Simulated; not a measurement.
# A bilayer of two GaP sheets of the honeycomb type: two sheets slid over each other, part 2 of 3

Aim: map the energy of a bilayer of two GaP sheets of the honeycomb type (4 atoms in the cell) over two coordinates, and find its wells, ridges and stiffness.

DFT PBE+D3(BJ), scalar-relativistic, plane waves, PAW. Earlier steps stand in the parts before.

**6. The run at (2/6, 4/6) of the map's two axes**

input.yaml reads:

```yaml
crystal:
  lattice:
    - [3.881207903, 0.0, 0.0]
    - [-1.9406039515, 3.3612246414, 0.0]
    - [0.0, 0.0, 18.2936108563]
  atoms:
    - { symbol: Ga, position: [0.3333333333, 0.6666666667, 0.2676784516] }
    - { symbol: P, position: [0.6666666667, 0.3333333333, 0.2459875218] }
    - { symbol: Ga, position: [0.3333333333, 1.6666666667, 0.5058384006] }
    - { symbol: P, position: [0.6666666667, 1.3333333333, 0.4841474708] }
basis:
  ecutwfc: 420
kpoints:
  mp_grid: { grid: [9, 9, 1] }
hamiltonian:
  xc: pbe
  pseudopotentials: { kind: paw, paw: { folder: soft_1 } }
  dispersion: d3bj
scf:
  occupations: { method: gaussian, width: 0.05 }
output:
  forces: true
  eigenvalues: true
efield:
  axis: 3
  dipole_correction: true
  ramp_width: 0.04
```

Command:

```
$ dft run input.yaml --threads 1 --pin off --max-ram 3072MiB --backend cpu --events-out ev --progress --plain --runs-dir out
```

Log, shortened:

```text
[...]
SCF converged after 9 iterations
Free energy (F): -9078.028058 eV
[...]
E sigma→0 (E₀):  -9078.028058 eV
Fermi energy:    -0.355960 eV
Dipole field:    D = 0.086122 V/Å  (p = 0.113583 e·Å, saw-weighted, corrected)
Work function:   Φ+ = 3.6646 eV   Φ− = 5.2401 eV
Levels:          The Fermi level and band energies are counted from a zero that moves with the ramp; work functions are not
[...]
--- Forces (eV/Å), atoms counted from 1 ---
  atom   1  Ga     0.00000000     0.00000000     0.01683583
  atom   2  P      0.00000000     0.00000000    -0.01860320
  atom   3  Ga    -0.00000000     0.00000000     0.01773209
  atom   4  P      0.00000000     0.00000000    -0.01594150
[...]
--- Band table (eV; the first three rows and the last of 12) ---
[... band rows left out ...]
[...]
```

Wall time 15 s (1 thread of Arm Neoverse N1, shared host); peak memory 0.38 GiB.

This gives gap on the mesh 0.86 eV; ionisation potential 4.10 eV (top face), 5.67 eV (bottom face); electron affinity 3.24 eV (top face), 4.81 eV (bottom face); dipole along +c 0.114 e·Å per cell.

**7. Grid point (4/6, 2/6) of the map's two axes**

Edit input.yaml of step 6 so:

```diff
@@ -8,4 +8,4 @@
     - { symbol: P, position: [0.6666666667, 0.3333333333, 0.2459875218] }
-    - { symbol: Ga, position: [0.3333333333, 1.6666666667, 0.5058384006] }
-    - { symbol: P, position: [0.6666666667, 1.3333333333, 0.4841474708] }
+    - { symbol: Ga, position: [0.6666666667, 1.3333333333, 0.5058384006] }
+    - { symbol: P, position: [1.0, 1.0, 0.4841474708] }
 basis:
```

Command:

```
$ dft run input.yaml --threads 1 --pin off --max-ram 3072MiB --backend cpu --events-out ev --progress --plain --runs-dir out
```

Log, shortened:

```text
[...]
SCF converged after 9 iterations
Free energy (F): -9078.080487 eV
[...]
E sigma→0 (E₀):  -9078.080487 eV
Fermi energy:    -0.397551 eV
Dipole field:    D = 0.080647 V/Å  (p = 0.106363 e·Å, saw-weighted, corrected)
Work function:   Φ+ = 3.7371 eV   Φ− = 5.2124 eV
Levels:          The Fermi level and band energies are counted from a zero that moves with the ramp; work functions are not
[...]
--- Forces (eV/Å), atoms counted from 1 ---
  atom   1  Ga     0.00000000     0.00000000     0.07907248
  atom   2  P      0.00000000     0.00000000     0.04082215
  atom   3  Ga    -0.00000000     0.00000000    -0.05579089
  atom   4  P      0.00000000     0.00000000    -0.06406132
[...]
--- Band table (eV; the first three rows and the last of 12) ---
[... band rows left out ...]
[...]
```

Run time: 15 s. Hardware: 1 thread of Arm Neoverse N1, shared host; peak memory 0.38 GiB.

From the log: gap on the mesh 1.13 eV; ionisation potential 4.30 eV (top face), 5.78 eV (bottom face); electron affinity 3.17 eV (top face), 4.65 eV (bottom face); dipole along +c 0.106 e·Å per cell.

**8. Grid point (0/6, 1/6) of the map's two axes**

Edit input.yaml of step 7 so:

```diff
@@ -8,4 +8,4 @@
     - { symbol: P, position: [0.6666666667, 0.3333333333, 0.2459875218] }
-    - { symbol: Ga, position: [0.6666666667, 1.3333333333, 0.5058384006] }
-    - { symbol: P, position: [1.0, 1.0, 0.4841474708] }
+    - { symbol: Ga, position: [0.0, 1.1666666667, 0.5058384006] }
+    - { symbol: P, position: [0.3333333333, 0.8333333333, 0.4841474708] }
 basis:
```

Command:

```
$ dft run input.yaml --threads 1 --pin off --max-ram 3072MiB --backend cpu --events-out ev --progress --plain --runs-dir out
```

Log:

```text
Warning: RAYON_NUM_THREADS=1 ignored (pool sized by the plan → 1); use --threads N
Engine: dft, aarch64-unknown-linux-gnu
Pseudopotentials: kind: paw
Pseudopotential: Ga, paw, valence charge 13, recommended cutoff 420 eV (normal), <dir>
Pseudopotential: P, paw, valence charge 5, recommended cutoff 420 eV (normal), <dir>
Functional definition: PBE
  parameter kappa = 0.804
  parameter beta = 0.06672455060314922
  exchange = pbe_x(kappa = kappa, mu = beta*pi^2/3)
  correlation = pbe_c(beta = beta)
Crystal: 4 atoms, lattice volume = 238.651 Å³
Basis set: ecut = 420 eV, 4729 PW (Γ), exchange–correlation on 54×54×250 points (8 copies of the dense FFT grid, shifted against one another)
Bands: 22, of which v1, the nominal top of the filled ones, is band 18 counted from 1 (17 counted from 0)
Symmetry: 1 space group operations
Space group: P1 (ITA 1), of the structure as read, at distance tolerance 6.2e-5 Å
k-points: 41 of 81 (time reversal used)
Non-local potential: Ga, projectors of the file, l = 0: 2, l = 1: 2, l = 2: 3, l = 3: 1
Non-local potential: P, projectors of the file, l = 0: 2, l = 1: 2, l = 2: 1
PAW form: soft (Blöchl's): semilocal exchange-correlation on the pseudo side does not see the compensation charge
PAW one-centre angular grid: Ga, 590 points (default); XC on 64 Gauss nodes
PAW one-centre angular grid: P, 110 points (default); XC on 64 Gauss nodes
Initial density: superposition of atomic densities (neutral atoms: chi_scale 0, normalization atom)
Initial wavefunctions: pseudopotential atomic-orbital guess
Functional: x = pbe(κ = 0.804, μ = 0.2195149727645171), c = pbe(β = 0.06672455060314922)
SCF iter   1: F=—  HF=-9078.993046 eV  |F-HF|=—  |Δ(HF+E_count)|=         —  Δρ=2.97e-2  dr2=3.35e0  ethr=3.10e-3  p=-0.000 e·Å  D=-7.83e-6 V/Å  ΔV_dip=0.00 eV  dr2_dipole=1.98e-1  V_vac-E_F(+/−)=6.06/6.06 eV  ⟨swp⟩=8.7  Hψ=5692  notcnv=0
efield: sawtooth ramp at fractional position 0.8559 (placed from the atoms, in the widest stretch of the axis that holds none; the zero of the levels goes with the place), width 0.0400; the density the first Hamiltonian is built on has a dipole p = -0.000 e·Å; the dipole correction subtracts the counter field D = -7.83e-6 V/Å, which shifts the + side's vacuum level by +0.00 eV against the − side's; the planar-averaged density in the ramp window peaks in size at 3.8e-6 e/Å³
preconditioner: auto → Resta (q_TF=auto, 1.991 Å⁻¹)  ε∞=2.2  [insulator: Δε(μ)=1.913 eV  Ē_g=12.923 eV  σ=0.050 eV  W_gap=1.00  n_scr=28 (ndim 8)  ℏωp=14.4 eV  f_vac=0.516  D(μ)=0.00/eV (n_scr^D=0)  ε∞_Penn≈2.2  vacuum switching on, ρ_ref=1.2e-2 e/Å³]
SCF iter   2: F=—  HF=-9078.155752 eV  |F-HF|=—  |Δ(HF+E_count)|=   8.37e-1  Δρ=1.38e-2  dr2=4.16e-1  ethr=3.10e-3  p=0.184 e·Å  D=1.40e-1 V/Å  ΔV_dip=-2.55 eV  dr2_dipole=5.09e-2  V_vac-E_F(+/−)=3.76/6.32 eV  ⟨swp⟩=3.9  Hψ=2294  notcnv=0
SCF iter   3: F=—  HF=-9078.100389 eV  |F-HF|=—  |Δ(HF+E_count)|=   5.54e-2  Δρ=6.31e-3  dr2=9.68e-2  ethr=1.15e-3  p=0.091 e·Å  D=6.91e-2 V/Å  ΔV_dip=-1.26 eV  dr2_dipole=1.02e-2  V_vac-E_F(+/−)=4.15/5.41 eV  ⟨swp⟩=3.9  Hψ=2270  notcnv=0
SCF iter   4: F=—  HF=-9078.090653 eV  |F-HF|=—  |Δ(HF+E_count)|=   9.74e-3  Δρ=1.58e-3  dr2=6.12e-3  ethr=2.69e-4  p=0.132 e·Å  D=9.98e-2 V/Å  ΔV_dip=-1.83 eV  dr2_dipole=6.01e-4  V_vac-E_F(+/−)=3.63/5.45 eV  ⟨swp⟩=3.9  Hψ=1850  notcnv=0
SCF iter   5: F=—  HF=-9078.091490 eV  |F-HF|=—  |Δ(HF+E_count)|=   8.37e-4  Δρ=3.04e-4  dr2=3.05e-4  ethr=1.70e-5  p=0.125 e·Å  D=9.46e-2 V/Å  ΔV_dip=-1.73 eV  dr2_dipole=8.61e-6  V_vac-E_F(+/−)=3.60/5.33 eV  ⟨swp⟩=2.0  Hψ=1428  notcnv=0
SCF iter   6: F=—  HF=-9078.091681 eV  |F-HF|=—  |Δ(HF+E_count)|=   1.91e-4  Δρ=1.61e-4  dr2=1.11e-4  ethr=8.47e-7  p=0.126 e·Å  D=9.56e-2 V/Å  ΔV_dip=-1.75 eV  dr2_dipole=8.91e-7  V_vac-E_F(+/−)=3.59/5.34 eV  ⟨swp⟩=2.7  Hψ=1961  notcnv=0
SCF iter   7: F=—  HF=-9078.091703 eV  |F-HF|=—  |Δ(HF+E_count)|=   2.17e-5  Δρ=3.08e-5  dr2=2.54e-6  ethr=3.09e-7  p=0.126 e·Å  D=9.55e-2 V/Å  ΔV_dip=-1.75 eV  dr2_dipole=3.42e-11  V_vac-E_F(+/−)=3.59/5.34 eV  ⟨swp⟩=2.3  Hψ=1597  notcnv=0
SCF iter   8: F=—  HF=-9078.091697 eV  |F-HF|=—  |Δ(HF+E_count)|=   5.78e-6  Δρ=1.67e-5  dr2=4.00e-7  ethr=7.06e-9  p=0.126 e·Å  D=9.55e-2 V/Å  ΔV_dip=-1.75 eV  dr2_dipole=2.05e-10  V_vac-E_F(+/−)=3.59/5.33 eV  ⟨swp⟩=2.0  Hψ=1640  notcnv=0
SCF iter   9: F=-9078.091696 eV  HF=-9078.091696 eV  |F-HF|=4.00e-8  |Δ(HF+E_count)|=   2.98e-7  Δρ=4.06e-6  dr2=3.46e-8  ethr=2.78e-10  p=0.126 e·Å  D=9.55e-2 V/Å  ΔV_dip=-1.75 eV  dr2_dipole=7.67e-10  V_vac-E_F(+/−)=3.59/5.33 eV  ⟨swp⟩=8.3  Hψ=5239  notcnv=0
SCF 1 converged in 9 iterations: F = -9078.091696 eV  dr2 = 3.46e-8
SCF converged after 9 iterations
Free energy (F): -9078.091696 eV
Harris-Foulkes:  -9078.091696 eV  (|F-HF|=4.00e-8)
Internal energy: -9078.091696 eV  (E = F + TS)
E sigma→0 (E₀):  -9078.091696 eV
Fermi energy:    -0.382645 eV
Dipole field:    D = 0.095509 V/Å  (p = 0.125964 e·Å, saw-weighted, corrected)
Work function:   Φ+ = 3.5872 eV   Φ− = 5.3344 eV
Levels:          The Fermi level and band energies are counted from a zero that moves with the ramp; work functions are not
--- Per-component energies (eV) ---
  E_band       = -403.585921
  E_kinetic    = 357.377601
  E_local      = -13158.950868  (includes V_loc(G=0)·N_el)
  E_nonlocal   = -122.479219
  E_hartree    = 6788.161447
  E_xc         = -270.333076
  E_vxc        = -230.831328  (∫ρ·V_xc dr)
  E_paw        = -5096.771261  (= ΣΔE_a)
  E_vpaw       = -824.732930  (= ΣTr[D̂ρ^β])
  E_aug_tail   = -0.000422  (compensation charges beyond the density's cutoff)
  E_efield     = 0.006015  (sawtooth field / dipole correction)
  E_vefield    = -0.291156  (∫n·V_field dr)
  E_ewald      = 2425.571778
  E_disp       = -0.673692  (pairwise vdW)
  E_smearing   = -0.000000  (= −TS)
  E_closure    = 0.000000  (closes the sum)
  Σ components = -9078.091696   (vs F -9078.091696, Δ=0.00e0)
--- Forces (eV/Å), atoms counted from 1 ---
  atom   1  Ga    -0.00677280     0.00595145     0.12022390
  atom   2  P     -0.00007962     0.02318122     0.02335210
  atom   3  Ga    -0.00709101     0.01449932    -0.04483975
  atom   4  P      0.01394502    -0.04363295    -0.09872313
  max |Σ_I F_I| component: 1.31e-5 eV/Å
--- Band table (eV; the first three rows and the last of 41) ---
  k-point 0: bands = ["-16.2466", "-16.1175", "-16.1167", "-16.0551", "-16.0538", "-15.3030", "-15.1750", "-15.1750", "-15.1120", "-15.1118", "-12.7695", "-11.8188", "-4.1909", "-2.9565", "-2.1749", "-2.1731", "-1.2272", "-1.2260", "0.0379", "0.9647", "2.0704", "3.1409"]
  k-point 1: bands = ["-16.2402", "-16.1206", "-16.1124", "-16.0558", "-16.0533", "-15.2966", "-15.1780", "-15.1706", "-15.1140", "-15.1101", "-12.6424", "-11.6918", "-4.1366", "-3.2926", "-2.8638", "-2.4122", "-2.2293", "-1.4649", "0.8494", "1.7786", "2.2291", "3.1103"]
  k-point 2: bands = ["-16.2271", "-16.1264", "-16.1031", "-16.0607", "-16.0471", "-15.2835", "-15.1837", "-15.1611", "-15.1188", "-15.1040", "-12.2709", "-11.3202", "-5.1640", "-4.2400", "-3.4712", "-2.9051", "-2.3071", "-1.9584", "1.1317", "2.0177", "2.2353", "3.4698"]
  k-point 40: bands = ["-16.2109", "-16.1305", "-16.0953", "-16.0677", "-16.0317", "-15.2684", "-15.1875", "-15.1525", "-15.1247", "-15.0898", "-11.3271", "-10.3754", "-7.3179", "-6.3787", "-4.0272", "-3.0844", "-2.5302", "-1.4025", "0.8817", "1.7138", "1.9316", "2.7249"]
```

It took 45 s on 1 thread of Arm Neoverse N1, shared host; peak memory 0.47 GiB.

From the log: gap on the mesh 0.84 eV; ionisation potential 4.01 eV (top face), 5.76 eV (bottom face); electron affinity 3.17 eV (top face), 4.91 eV (bottom face); dipole along +c 0.126 e·Å per cell.

**9. Changed: xc revpbe, chi_scale 0.3, ecutwfc left out**

Edit input.yaml of step 8 so:

```diff
@@ -10,4 +10,2 @@
     - { symbol: P, position: [0.3333333333, 0.8333333333, 0.4841474708] }
-basis:
-  ecutwfc: 420
 kpoints:
@@ -15,3 +13,3 @@
 hamiltonian:
-  xc: pbe
+  xc: revpbe
   pseudopotentials: { kind: paw, paw: { folder: soft_1 } }
@@ -20,2 +18,3 @@
   occupations: { method: gaussian, width: 0.05 }
+  initial_density: { chi_scale: 0.3 }
 output:
```

Command:

```
$ dft run input.yaml --threads 1 --pin off --max-ram 3072MiB --backend cpu --events-out ev --progress --plain --runs-dir out
```

Log, shortened:

```text
Warning: RAYON_NUM_THREADS=1 ignored (pool sized by the plan → 1); use --threads N
[...]
Pseudopotentials: kind: paw
Pseudopotential: Ga, paw, valence charge 13, recommended cutoff 420 eV (normal), <dir>
Pseudopotential: P, paw, valence charge 5, recommended cutoff 420 eV (normal), <dir>
Functional definition: revPBE
[...]
Crystal: 4 atoms, lattice volume = 238.651 Å³
[...]
Work function:   Φ+ = 3.4245 eV   Φ− = 5.2410 eV
Levels:          The Fermi level and band energies are counted from a zero that moves with the ramp; work functions are not
[...]
--- Forces (eV/Å), atoms counted from 1 ---
  atom   1  Ga    -0.00590398     0.00539514     0.17483948
  atom   2  P      0.00021051     0.02210509     0.02291956
  atom   3  Ga    -0.00702398     0.01331435    -0.04373832
  atom   4  P      0.01271710    -0.04081411    -0.15398316
[...]
--- Band table (eV; the first three rows and the last of 41) ---
[... band rows left out ...]
[...]
```

Run time: 50 s. Hardware: 1 thread of Arm Neoverse N1, shared host; peak memory 0.45 GiB.

| run | ending | energy change | gap (eV) | force (eV/Å) | cycles | time |
| --- | --- | --- | --- | --- | --- | --- |
| step 8 | converged | - | 0.84 | 0.12 | 9 | 45 s |
| variant | converged | not comparable | 0.89 | 0.18 | 10 | 50 s |

After a change of functional the difference of the totals has no physical meaning; the gap on the mesh goes from 0.84 to 0.89 eV and the largest force goes from 0.12 to 0.18 eV/Å.

**10. Grid point (0/6, 3/6) of the map's two axes**

Edit input.yaml of step 8 so:

```diff
@@ -8,4 +8,4 @@
     - { symbol: P, position: [0.6666666667, 0.3333333333, 0.2459875218] }
-    - { symbol: Ga, position: [0.0, 1.1666666667, 0.5058384006] }
-    - { symbol: P, position: [0.3333333333, 0.8333333333, 0.4841474708] }
+    - { symbol: Ga, position: [0.0, 1.5, 0.5058384006] }
+    - { symbol: P, position: [0.3333333333, 1.1666666667, 0.4841474708] }
 basis:
```

Command:

```
$ dft run input.yaml --threads 1 --pin off --max-ram 3072MiB --backend cpu --events-out ev --progress --plain --runs-dir out
```

Log:

```text
[... 35 lines left out ...]
SCF 1 converged in 9 iterations: F = -9078.060264 eV  dr2 = 2.06e-8
SCF converged after 9 iterations
Free energy (F): -9078.060264 eV
Harris-Foulkes:  -9078.060264 eV  (|F-HF|=1.03e-8)
Internal energy: -9078.060264 eV  (E = F + TS)
E sigma→0 (E₀):  -9078.060264 eV
Fermi energy:    -0.376845 eV
Dipole field:    D = 0.084701 V/Å  (p = 0.111710 e·Å, saw-weighted, corrected)
Work function:   Φ+ = 3.6874 eV   Φ− = 5.2368 eV
Levels:          The Fermi level and band energies are counted from a zero that moves with the ramp; work functions are not
--- Per-component energies (eV) ---
  E_band       = -403.644443
  E_kinetic    = 357.444371
  E_local      = -13158.522974  (includes V_loc(G=0)·N_el)
  E_nonlocal   = -122.490934
  E_hartree    = 6787.857979
  E_xc         = -270.351163
  E_vxc        = -230.852401  (∫ρ·V_xc dr)
  E_paw        = -5096.742049  (= ΣΔE_a)
  E_vpaw       = -824.680073  (= ΣTr[D̂ρ^β])
  E_aug_tail   = -0.000424  (compensation charges beyond the density's cutoff)
  E_efield     = 0.004731  (sawtooth field / dipole correction)
  E_vefield    = -0.259418  (∫n·V_field dr)
  E_ewald      = 2425.414679
  E_disp       = -0.674479  (pairwise vdW)
  E_smearing   = -0.000000  (= −TS)
  E_closure    = -0.000000  (closes the sum)
  Σ components = -9078.060264   (vs F -9078.060264, Δ=0.00e0)
--- Forces (eV/Å), atoms counted from 1 ---
  atom   1  Ga    -0.01041950    -0.00601570     0.06011408
  atom   2  P      0.04264644     0.02462193     0.01425137
  atom   3  Ga     0.00392787     0.00226775    -0.02552107
  atom   4  P     -0.03615308    -0.02087299    -0.04886500
  max |Σ_I F_I| component: 2.06e-5 eV/Å
--- Band table (eV; the first three rows and the last of 25) ---
  k-point 0: bands = ["-16.1549", "-16.0262", "-16.0255", "-15.9636", "-15.9625", "-15.4022", "-15.2724", "-15.2723", "-15.2101", "-15.2099", "-12.6781", "-11.9140", "-4.1121", "-3.0317", "-2.0834", "-2.0797", "-1.3227", "-1.3224", "0.1138", "0.8818", "2.1633", "3.2222"]
  k-point 1: bands = ["-16.1485", "-16.0291", "-16.0213", "-15.9649", "-15.9616", "-15.3957", "-15.2755", "-15.2681", "-15.2121", "-15.2082", "-12.5509", "-11.7869", "-4.0455", "-3.2783", "-2.8817", "-2.3323", "-2.3075", "-1.5604", "0.9319", "1.7129", "2.3090", "3.1823"]
  k-point 2: bands = ["-16.1353", "-16.0350", "-16.0119", "-15.9697", "-15.9554", "-15.3823", "-15.2817", "-15.2589", "-15.2169", "-15.2018", "-12.1787", "-11.4153", "-5.0707", "-4.3254", "-3.4173", "-2.8124", "-2.3731", "-2.0537", "1.2263", "1.9850", "2.3060", "3.2006"]
  k-point 24: bands = ["-16.1181", "-16.0382", "-16.0031", "-15.9774", "-15.9365", "-15.3652", "-15.2852", "-15.2499", "-15.2239", "-15.1834", "-10.8963", "-10.1348", "-7.7967", "-7.0414", "-4.0956", "-3.3324", "-2.0567", "-1.2076", "0.5921", "1.2405", "1.8129", "2.4623"]
```

Wall time 29 s (1 thread of Arm Neoverse N1, shared host); peak memory 0.42 GiB.

This gives gap on the mesh 0.98 eV; ionisation potential 4.18 eV (top face), 5.73 eV (bottom face); electron affinity 3.20 eV (top face), 4.75 eV (bottom face); dipole along +c 0.112 e·Å per cell.

**11. Grid point (1/6, 4/6) of the map's two axes**

Edit input.yaml of step 10 so:

```diff
@@ -8,4 +8,4 @@
     - { symbol: P, position: [0.6666666667, 0.3333333333, 0.2459875218] }
-    - { symbol: Ga, position: [0.0, 1.5, 0.5058384006] }
-    - { symbol: P, position: [0.3333333333, 1.1666666667, 0.4841474708] }
+    - { symbol: Ga, position: [0.1666666667, 1.6666666667, 0.5058384006] }
+    - { symbol: P, position: [0.5, 1.3333333333, 0.4841474708] }
 basis:
```

Command:

```
$ dft run input.yaml --threads 1 --pin off --max-ram 3072MiB --backend cpu --events-out ev --progress --plain --runs-dir out
```

Log, shortened:

```text
[...]
SCF converged after 9 iterations
Free energy (F): -9078.042771 eV
[...]
E sigma→0 (E₀):  -9078.042771 eV
Fermi energy:    -0.364113 eV
Dipole field:    D = 0.086885 V/Å  (p = 0.114590 e·Å, saw-weighted, corrected)
Work function:   Φ+ = 3.6611 eV   Φ− = 5.2505 eV
Levels:          The Fermi level and band energies are counted from a zero that moves with the ramp; work functions are not
[...]
--- Forces (eV/Å), atoms counted from 1 ---
  atom   1  Ga    -0.00408130    -0.00433678     0.03949706
  atom   2  P      0.04471198     0.00003553    -0.00583238
  atom   3  Ga     0.01161027    -0.00467513    -0.00010102
  atom   4  P     -0.05224085     0.00897712    -0.03361128
[...]
--- Band table (eV; the first three rows and the last of 41) ---
[... band rows left out ...]
[...]
```

Wall time 48 s (1 thread of Arm Neoverse N1, shared host); peak memory 0.47 GiB.

From the log: gap on the mesh 0.89 eV; ionisation potential 4.11 eV (top face), 5.70 eV (bottom face); electron affinity 3.22 eV (top face), 4.81 eV (bottom face); dipole along +c 0.115 e·Å per cell.

**12. Changing settings: starting moments, spin_polarized true**

input.yaml reads:

```yaml
crystal:
  lattice:
    - [3.881207903, 0.0, 0.0]
    - [-1.9406039515, 3.3612246414, 0.0]
    - [0.0, 0.0, 18.2936108563]
  atoms:
    - { symbol: Ga, position: [0.3333333333, 0.6666666667, 0.2676784516], spin: -2.0 }
    - { symbol: P, position: [0.6666666667, 0.3333333333, 0.2459875218], spin: 1.0 }
    - { symbol: Ga, position: [0.1666666667, 1.6666666667, 0.5058384006], spin: -0.5 }
    - { symbol: P, position: [0.5, 1.3333333333, 0.4841474708], spin: -4.0 }
basis:
  ecutwfc: 420
kpoints:
  mp_grid: { grid: [9, 9, 1] }
hamiltonian:
  xc: pbe
  pseudopotentials: { kind: paw, paw: { folder: soft_1 } }
  dispersion: d3bj
scf:
  occupations: { method: gaussian, width: 0.05 }
output:
  forces: true
  eigenvalues: true
efield:
  axis: 3
  dipole_correction: true
  ramp_width: 0.04
magnetization:
  spin_polarized: true
```

Command:

```
$ dft run input.yaml --threads 1 --pin off --max-ram 3072MiB --backend cpu --events-out ev --progress --plain --runs-dir out
```

Log, shortened:

```text
Warning: RAYON_NUM_THREADS=1 ignored (pool sized by the plan → 1); use --threads N
[...]
Pseudopotentials: kind: paw
Pseudopotential: Ga, paw, valence charge 13, recommended cutoff 420 eV (normal), <dir>
Pseudopotential: P, paw, valence charge 5, recommended cutoff 420 eV (normal), <dir>
Functional definition: PBE
[...]
Crystal: 4 atoms, lattice volume = 238.651 Å³
Basis set: ecut = 420 eV, 4729 PW (Γ), exchange–correlation on 54×54×250 points (8 copies of the dense FFT grid, shifted against one another)
Bands: 27, of which v1, the nominal top of the filled ones, is band 18 counted from 1 (17 counted from 0)
[...]
WARN: the starting moments were not kept: the SCF closed with an absolute magnetisation of 1.9e-6 μB, where they sum to 7.5 μB in size (4 sites). That is at most 0.1 of that sum. Measured as dr2_m measures the in/out step, that magnetisation stands 2.6e-13 eV from none, at or under the [...]
Free energy (F): -9078.042771 eV
[...]
E sigma→0 (E₀):  -9078.042771 eV
Fermi energy:    -0.364082 eV
Dipole field:    D = 0.086815 V/Å  (p = 0.114497 e·Å, saw-weighted, corrected)
Work function:   Φ+ = 3.6617 eV   Φ− = 5.2498 eV
Levels:          The Fermi level and band energies are counted from a zero that moves with the ramp; work functions are not
[...]
--- Forces (eV/Å), atoms counted from 1 ---
  atom   1  Ga    -0.00408281    -0.00433581     0.03951132
  atom   2  P      0.04471357     0.00003533    -0.00578057
  atom   3  Ga     0.01161143    -0.00467467    -0.00013230
  atom   4  P     -0.05224219     0.00897516    -0.03358591
[...]
--- Band table (eV; the first three rows and the last of 82) ---
[... band rows left out ...]
[...]
```

Wall time 3.1 min (1 thread of Arm Neoverse N1, shared host); peak memory 0.67 GiB.

| run | ending | energy change | gap (eV) | force (eV/Å) | cycles | time |
| --- | --- | --- | --- | --- | --- | --- |
| step 11 | converged | 0 | 0.89 | 0.06 | 9 | 48 s |
| variant | converged | 0.0 meV/atom | 0.89 | 0.06 | 18 | 3.1 min |

With the changed spin polarisation the energy stays within 0.5 meV/atom: no moment survives, so both runs end on the same non-magnetic state.

[end of part 2 of 3]
